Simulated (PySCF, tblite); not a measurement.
# C7H10BN: geometry, infrared bands and NMR shifts

What infrared bands and NMR shifts should C7H10BN (`C=C[BH2-][N+]#CCC#CC`) show?

Programs: tblite 0.8.0 and PySCF 2.14.0, with density-fitted response routines of our own. Each step states its level of theory. These are calculated values for one molecule in the gas phase, unless marked as measured. Atoms count from 0, in the outputs and in this text.

### 1 The starting structure

19 atoms, charge 0, multiplicity 1; geometry from: force field or distance geometry start.

Bonds of the start (Å): C0–C1 1.33, C1–B2 1.59, B2–N3 1.48, N3–C4 1.16, C4–C5 1.46, C5–C6 1.47, C6–C7 1.21, C7–C8 1.46, C0–H9 1.09, C0–H10 1.08, C1–H11 1.09, B2–H12 1.20, B2–H13 1.20, C5–H14 1.11, C5–H15 1.10, C8–H16 1.11, C8–H17 1.11, C8–H18 1.12.

### 2 Optimising the geometry with GFN2-xTB

Job settings and geometry (Å):

```
{"job": {"kind": "relax", "xc": "GFN2-xTB", "basis": "xTB"}, "charge": 0, "multiplicity": 1}
C     -2.426500     1.507800    -0.096400
C     -2.763100     0.717100     0.915800
B     -2.598500    -0.861400     0.835700
N     -1.178200    -1.211100     0.637000
C     -0.064400    -1.495900     0.504400
C      1.341200    -1.838500     0.304500
C      2.046100    -0.706800    -0.314100
C      2.626700     0.224500    -0.814800
C      3.321500     1.345500    -1.435100
H     -2.558900     2.583900     0.002700
H     -2.053300     1.104200    -1.029200
H     -3.148700     1.144500     1.843500
H     -3.014200    -1.354400     1.847700
H     -3.241400    -1.271500    -0.088700
H      1.803500    -2.056400     1.292600
H      1.421500    -2.725900    -0.339400
H      4.122600     1.705200    -0.756100
H      3.758200     1.021900    -2.401400
H      2.596000     2.176500    -1.610300
```

Run with:

```sh
$ OMP_NUM_THREADS=1 python probes_run.py task.json out
```

This one command runs all jobs of the session in turn.

What it wrote:

```text
step      E/eV     max force
  0    -655.86001    0.847
  1    -655.90174    1.210
  2    -655.92599    1.447
  3    -655.95736    0.566
  4    -655.97148    0.525
  5    -655.98197    0.525
  6    -655.98648    1.130
  7    -655.99853    0.200
  8    -656.00299    0.200
  9    -656.00737    0.220
 10    -656.00934    0.108
 11    -656.01092    0.102
 12    -656.01188    0.118
 13    -656.01265    0.079
 14    -656.01326    0.064
 15    -656.01372    0.052
 16    -656.01405    0.058
 17    -656.01434    0.051
 18    -656.01462    0.044
 19    -656.01488    0.055
 20    -656.01512    0.061
 21    -656.01535    0.047
 22    -656.01559    0.050
 23    -656.01579    0.034
 24    -656.01597    0.036
 25    -656.01611    0.035
 26    -656.01625    0.037
 27    -656.01637    0.031
 28    -656.01649    0.031
 29    -656.01662    0.035
 30    -656.01680    0.041
 31    -656.01707    0.059
 32    -656.01747    0.055
 33    -656.01795    0.059
 34    -656.01848    0.059
 35    -656.01900    0.061
 36    -656.01951    0.069
 37    -656.02004    0.060
 38    -656.02060    0.064
 39    -656.02123    0.067
 40    -656.02198    0.093
 41    -656.02284    0.097
 42    -656.02377    0.108
 43    -656.02474    0.106
 44    -656.02579    0.105
 45    -656.02696    0.133
 46    -656.02824    0.106
 47    -656.02942    0.082
 48    -656.03029    0.105
 49    -656.02952    0.212
 50    -656.03145    0.075
 51    -656.03205    0.072
 52    -656.03484    0.079
 53    -656.03557    0.076
 54    -656.03695    0.082
 55    -656.03782    0.083
 56    -656.03931    0.101
 57    -656.04099    0.102
 58    -656.04228    0.149
 59    -656.04318    0.095
 60    -656.04394    0.083
 61    -656.04541    0.101
 62    -656.04683    0.117
 63    -656.04960    0.144
 64    -656.05246    0.168
 65    -656.05286    0.313
 66    -656.05665    0.105
 67    -656.05900    0.104
 68    -656.06531    0.164
 69    -656.06795    0.164
 70    -656.07239    0.187
 71    -656.07503    0.201
 72    -656.07670    0.201
 73    -656.07852    0.127
 74    -656.07973    0.105
 75    -656.08078    0.098
 76    -656.08144    0.104
 77    -656.08239    0.111
 78    -656.08362    0.076
 79    -656.08504    0.082
 80    -656.08609    0.106
 81    -656.08711    0.142
 82    -656.08808    0.102
 83    -656.08951    0.089
 84    -656.09042    0.117
 85    -656.09135    0.124
 86    -656.09230    0.141
 87    -656.09317    0.102
 88    -656.09390    0.081
 89    -656.09432    0.036
 90    -656.09461    0.030
 91    -656.09475    0.028
 92    -656.09495    0.033
 93    -656.09521    0.035
 94    -656.09547    0.043
 95    -656.09571    0.045
 96    -656.09595    0.042
 97    -656.09628    0.038
 98    -656.09671    0.037
 99    -656.09710    0.059
100    -656.09733    0.039
101    -656.09745    0.024
102    -656.09752    0.026
103    -656.09758    0.014
104    -656.09764    0.063
105    -656.09771    0.031
106    -656.09779    0.031
107    -656.09796    0.031
108    -656.09805    0.030
109    -656.09813    0.059
110    -656.09818    0.035
111    -656.09822    0.017
112    -656.09827    0.018
113    -656.09831    0.020
114    -656.09837    0.023
115    -656.09841    0.020
116    -656.09847    0.018
117    -656.09852    0.017
118    -656.09855    0.014
119    -656.09857    0.007
```

The steps of the relaxation: (not every step is listed)

| step | energy from step 0 (eV) | largest force (eV/Å) |
| --- | --- | --- |
| 0 | 0.0000 | 0.8466 |
| 1 | -0.0417 | 1.2095 |
| 2 | -0.0660 | 1.4473 |
| 3 | -0.0974 | 0.5659 |
| 4 | -0.1115 | 0.5247 |
| 5 | -0.1220 | 0.5250 |
| 6 | -0.1265 | 1.1303 |
| 7 | -0.1385 | 0.1996 |
| 8 | -0.1430 | 0.2003 |
| 18 | -0.1546 | 0.0436 |
| 28 | -0.1565 | 0.0314 |
| 38 | -0.1606 | 0.0639 |
| 48 | -0.1703 | 0.1045 |
| 58 | -0.1823 | 0.1495 |
| 68 | -0.2053 | 0.1640 |
| 78 | -0.2236 | 0.0756 |
| 88 | -0.2339 | 0.0814 |
| 98 | -0.2367 | 0.0366 |
| 108 | -0.2380 | 0.0296 |
| 114 | -0.2384 | 0.0232 |
| 115 | -0.2384 | 0.0201 |
| 116 | -0.2385 | 0.0178 |
| 117 | -0.2385 | 0.0172 |
| 118 | -0.2385 | 0.0141 |
| 119 | -0.2386 | 0.0071 |

Close pairs (by a distance rule), those that changed most:

| bond | before (Å) | after (Å) | change (Å) |
| --- | --- | --- | --- |
| C8–H18 | 1.117 | 1.089 | -0.028 |
| C1–B2 | 1.589 | 1.610 | +0.021 |
| C8–H16 | 1.110 | 1.089 | -0.021 |
| C4–C5 | 1.460 | 1.440 | -0.020 |
| C8–H17 | 1.109 | 1.089 | -0.019 |
| C5–H14 | 1.112 | 1.096 | -0.016 |
| C7–C8 | 1.457 | 1.444 | -0.014 |
| B2–N3 | 1.476 | 1.464 | -0.012 |

The end geometry stands in the next job.

### 3 Harmonic vibrations with GFN2-xTB

Job settings and geometry (Å):

```
{"job": {"kind": "ir", "xc": "GFN2-xTB", "basis": "xTB"}, "charge": 0, "multiplicity": 1}
C     -1.600886     1.444746     0.138858
C     -2.612644     0.691558     0.533488
B     -2.627734    -0.873267     0.911763
N     -1.268721    -1.381123     0.713564
C     -0.162302    -1.619216     0.511453
C      1.225196    -1.894372     0.241466
C      1.837965    -0.710513    -0.350191
C      2.304184     0.282186    -0.832138
C      2.883392     1.470393    -1.412622
H     -1.708955     2.496718    -0.088193
H     -0.598834     1.055097     0.018165
H     -3.583957     1.167066     0.625604
H     -2.890020    -1.050482     2.062936
H     -3.332087    -1.502803     0.181994
H      1.735441    -2.154201     1.176519
H      1.301598    -2.741597    -0.450115
H      3.672389     1.854918    -0.767258
H      3.302965     1.241625    -2.391566
H      2.113209     2.232516    -1.525387
```

What it wrote:

```text
mode    cm-1     km/mol
  1       4.9      1.67
  2      22.6      0.16
  3      39.8      0.75
  4      81.0      0.98
  5      85.4      1.35
  6     155.7      1.09
  7     211.3      8.30
  8     218.4      6.73
  9     285.0      0.24
 10     297.6      0.09
 11     312.1      0.13
 12     324.5      1.62
 13     441.3      3.20
 14     463.1      0.63
 15     502.1     13.23
 16     735.9     12.54
 17     782.0      3.20
 18     791.8      6.09
 19     803.7      4.26
 20     882.1     12.36
 21     892.3      6.80
 22     941.8      0.48
 23     987.6     15.69
 24    1021.3      1.05
 25    1025.6      9.18
 26    1040.3      7.75
 27    1049.0    143.19
 28    1080.4      7.98
 29    1116.9      1.44
 30    1155.7     16.98
 31    1191.1     18.94
 32    1265.0     35.45
 33    1280.5     12.10
 34    1385.0      6.52
 35    1388.6      8.46
 36    1444.2      8.19
 37    1447.7      6.85
 38    1448.6      9.24
 39    1687.0     15.66
 40    2371.4     68.93
 41    2406.2    167.71
 42    2419.2     65.18
 43    2423.8    227.25
 44    2914.1      4.14
 45    2929.0     10.19
 46    3009.7     17.92
 47    3010.2     85.79
 48    3011.2      9.02
 49    3016.6     17.40
 50    3045.8     79.11
 51    3050.7     98.45
```

Which atoms move in the most intense modes:

| cm⁻¹ | km/mol | atoms |
| --- | --- | --- |
| 1049 | 143.2 | N3 24 %, C5 21 %, C4 13 % |
| 2371 | 68.9 | C4 55 %, N3 38 % |
| 2406 | 167.7 | H12 50 %, H13 41 % |
| 2419 | 65.2 | C7 45 %, C6 44 % |
| 2424 | 227.2 | H13 46 %, H12 38 % |
| 3010 | 85.8 | H11 85 % |
| 3046 | 79.1 | H9 79 %, H10 10 % |
| 3051 | 98.5 | H10 82 % |

### 4 Nuclear shieldings: PBE0/pcSseg-1

Same as in step 3 but for these lines:

```diff
@@ -1,2 +1,2 @@
-{"job": {"kind": "ir", "xc": "GFN2-xTB", "basis": "xTB"}, "charge": 0, "multiplicity": 1}
+{"job": {"kind": "nmr", "xc": "PBE0", "basis": "pcSseg-1"}, "charge": 0, "multiplicity": 1}
 C     -1.600886     1.444746     0.138858
```

Method: GIAO PBE0/pcSseg-1 NMR shielding, non-relativistic, gas phase.

What it wrote:

```text
coarse grid: 15952 points
cycle   1  E = -351.5932190080  dE =  1.328e+00  |g| = 6.356e-01  |ddm| = 4.289e+00
cycle   2  E = -351.3111117974  dE =  2.821e-01  |g| = 1.262e+00  |ddm| = 1.633e+00
cycle   3  E = -351.7006266732  dE = -3.895e-01  |g| = 2.325e-01  |ddm| = 1.037e+00
cycle   4  E = -351.7119206462  dE = -1.129e-02  |g| = 7.932e-02  |ddm| = 2.316e-01
cycle   5  E = -351.7131053441  dE = -1.185e-03  |g| = 3.278e-02  |ddm| = 6.941e-02
cycle   6  E = -351.7133403826  dE = -2.350e-04  |g| = 1.097e-02  |ddm| = 2.947e-02
cycle   7  E = -351.7133704036  dE = -3.002e-05  |g| = 1.944e-03  |ddm| = 9.590e-03
cycle   8  E = -351.7133712294  dE = -8.258e-07  |g| = 5.834e-04  |ddm| = 2.198e-03
final grid: 154376 points
cycle   9  E = -351.7657396224  dE = -4.530e-05  |g| = 8.076e-03  |ddm| = 4.458e-02
cycle  10  E = -351.7657368493  dE =  2.773e-06  |g| = 9.043e-03  |ddm| = 1.534e-02
cycle  11  E = -351.7657551405  dE = -1.829e-05  |g| = 2.828e-03  |ddm| = 7.659e-03
cycle  12  E = -351.7657568425  dE = -1.702e-06  |g| = 3.945e-04  |ddm| = 1.789e-03
cycle  13  E = -351.7657568722  dE = -2.975e-08  |g| = 1.798e-04  |ddm| = 4.463e-04
cycle  14  E = -351.7657568790  dE = -6.744e-09  |g| = 7.423e-05  |ddm| = 1.680e-04
cycle  15  E = -351.7657568803  dE = -1.308e-09  |g| = 1.806e-05  |ddm| = 6.528e-05
cycle  16  E = -351.7657568803  dE = -7.083e-11  |g| = 6.301e-06  |ddm| = 1.937e-05
converged SCF energy = -351.7657568803

GIAO shielding tensors (ppm)
atom      isotropic    diamagn.    paramagn.     s11        s22        s33       span
  0 C       72.278     261.929    -189.651    -42.351     88.264    170.922    213.273
  1 C       27.569     257.560    -229.991   -103.892     14.638    171.961    275.853
  2 B      134.331     190.628     -56.297    122.582    132.015    148.398     25.816
  3 N       33.594     331.918    -298.324   -116.257   -100.163    317.201    433.458
  4 C       67.544     273.333    -205.788    -27.545    -14.269    244.447    271.992
  5 C      176.029     254.403     -78.374    164.655    176.646    186.786     22.130
  6 C      115.585     265.981    -150.396     33.312     38.649    274.793    241.481
  7 C       94.835     266.310    -171.475      7.543     10.442    266.522    258.979
  8 C      182.405     254.116     -71.711    174.455    174.855    197.906     23.451
  9 H       26.217      32.417      -6.200     24.364     24.893     29.393      5.030
 10 H       26.378      40.498     -14.119     24.080     26.057     28.998      4.918
 11 H       24.777      30.061      -5.284     22.529     24.802     27.000      4.471
 12 H       29.247      29.744      -0.496     25.697     29.010     33.036      7.339
 13 H       29.261      29.930      -0.669     25.693     29.056     33.034      7.340
 14 H       27.987      27.543       0.444     22.672     26.743     34.546     11.874
 15 H       27.996      27.159       0.837     22.596     26.760     34.634     12.038
 16 H       29.630      27.136       2.494     24.541     27.611     36.738     12.197
 17 H       29.636      26.428       3.208     24.495     27.602     36.811     12.317
 18 H       29.477      33.431      -3.954     24.032     28.499     35.899     11.866
```

It took 68 s on 1 thread of Arm Neoverse N1, shared host; peak memory 0.92 GiB.

The references, computed at this level on geometries of the same kind, shield at (ppm): ¹H TMS 31.72, ¹³C TMS 186.9, ¹⁵N NH3 267.7, ¹¹B BF3·OEt2 100.1. Their shielding less the atom's gives the shift. The references are single molecules in the gas phase, so shifts against H2O, NH3, PH3, H3PO4 or CFCl3 are not on the usual liquid scales and can be off by tens of ppm. Atoms listed in one row are averaged.

| atoms | environment | σ (ppm) | δ (ppm) | δ scaled to CDCl3 |
| --- | --- | --- | --- | --- |
| C1 | alkene CH | 27.6 | 159.4 | 153.6 |
| C4 | nitrilium-type carbon | 67.5 | 119.4 | 114.6 |
| C0 | terminal =CH2 carbon | 72.3 | 114.6 | 110.0 |
| C7 | alkyne carbon | 94.8 | 92.1 | 88.0 |
| C6 | alkyne carbon | 115.6 | 71.3 | 67.7 |
| C5 | sp3 CH2 α to a nitrile | 176.0 | 10.9 | 8.7 |
| C8 | propargylic methyl carbon | 182.4 | 4.5 | 2.5 |
| H11 | hydrogen on an alkene CH | 24.78 | 6.94 | 6.65 |
| H9 | hydrogen on a terminal =CH2 carbon | 26.22 | 5.50 | 5.29 |
| H10 | hydrogen on a terminal =CH2 carbon | 26.38 | 5.34 | 5.14 |
| H14, H15 | hydrogen on an sp3 CH2 α to a nitrile | 27.99 | 3.73 | 3.62 |
| H12, H13 | hydrogen on a boron bonded to C, N | 29.25 | 2.46 | – |
| H16, H17, H18 | hydrogen on a propargylic methyl carbon | 29.58 | 2.14 | 2.12 |
| B2 | boron bonded to C, N, 2 H | 134.3 | -34.3 | – |
| N3 | donor nitrogen of a Lewis adduct | 33.6 | 234.1 | – |

The scaled column applies a straight-line fit of computed shieldings to shifts measured in CDCl3 (root-mean-square error 0.16 ppm for H, 1.9 ppm for C).

The run also stored atomic charges by several schemes (e):

| atoms | Mulliken | IAO | Hirshfeld | ESP fit |
| --- | --- | --- | --- | --- |
| C0 | -0.25 | -0.35 | -0.15 | -0.66 |
| C1 | -0.33 | -0.21 | -0.11 | 0.02 |
| B2 | 0.13 | -0.26 | -0.05 | -0.12 |
| N3 | -0.27 | 0.05 | 0.01 | -0.06 |
| C4 | 0.25 | 0.22 | 0.18 | 0.37 |
| C5 | -0.11 | -0.29 | -0.01 | -0.45 |
| C6 | -0.14 | -0.09 | -0.06 | -0.07 |
| C7 | -0.18 | 0.00 | -0.02 | 0.03 |
| C8 | -0.19 | -0.44 | -0.09 | -0.52 |

Mayer bond orders: C0–C1 1.99, C1–B2 0.89, B2–N3 0.77, N3–C4 2.58, C4–C5 1.04, C5–C6 1.10, C6–C7 2.58, C7–C8 1.23.

### 5 Summary of results

| quantity | value |
| --- | --- |
| strongest single infrared mode (GFN2-xTB) | 2424 cm⁻¹, 227 km/mol |
| zero-point energy (GFN2-xTB) | 91.3 kcal/mol |
| ¹³C shifts against TMS (PBE0/pcSseg-1) | 159.4, 119.4, 114.6, 92.1, 71.3, 10.9, 4.5 ppm |
| ¹H shifts against TMS (PBE0/pcSseg-1, means over atoms taken as alike) | 6.94, 5.50, 5.34, 3.73, 2.46, 2.14 ppm |
| ¹¹B shifts against BF3·OEt2 (PBE0/pcSseg-1) | -34.3 ppm |
| ¹⁵N shifts against NH3 (PBE0/pcSseg-1) | 234.1 ppm |

**Reading.** The optimisation took 119 steps and gained 0.239 eV; among the close pairs (by a distance rule), C8–H18 changed most, from 1.117 to 1.089 Å. All 51 modes are real, so the xTB geometry is a minimum. The strongest single mode, at 2424 cm⁻¹, moves mainly H13 and H12. Unscaled tight-binding wavenumbers are off by several per cent, some by more. Its intensities can rank the bands wrongly. The most deshielded carbon is C1 (alkene CH), at 159.4 ppm: the olefinic region. H11 (hydrogen on an alkene CH) lies farthest downfield among hydrogen, at 6.94 ppm; olefinic region. At PBE0/pcSseg-1: The widest tensor belongs to N3: span 433 ppm, with a paramagnetic part of -298 ppm.
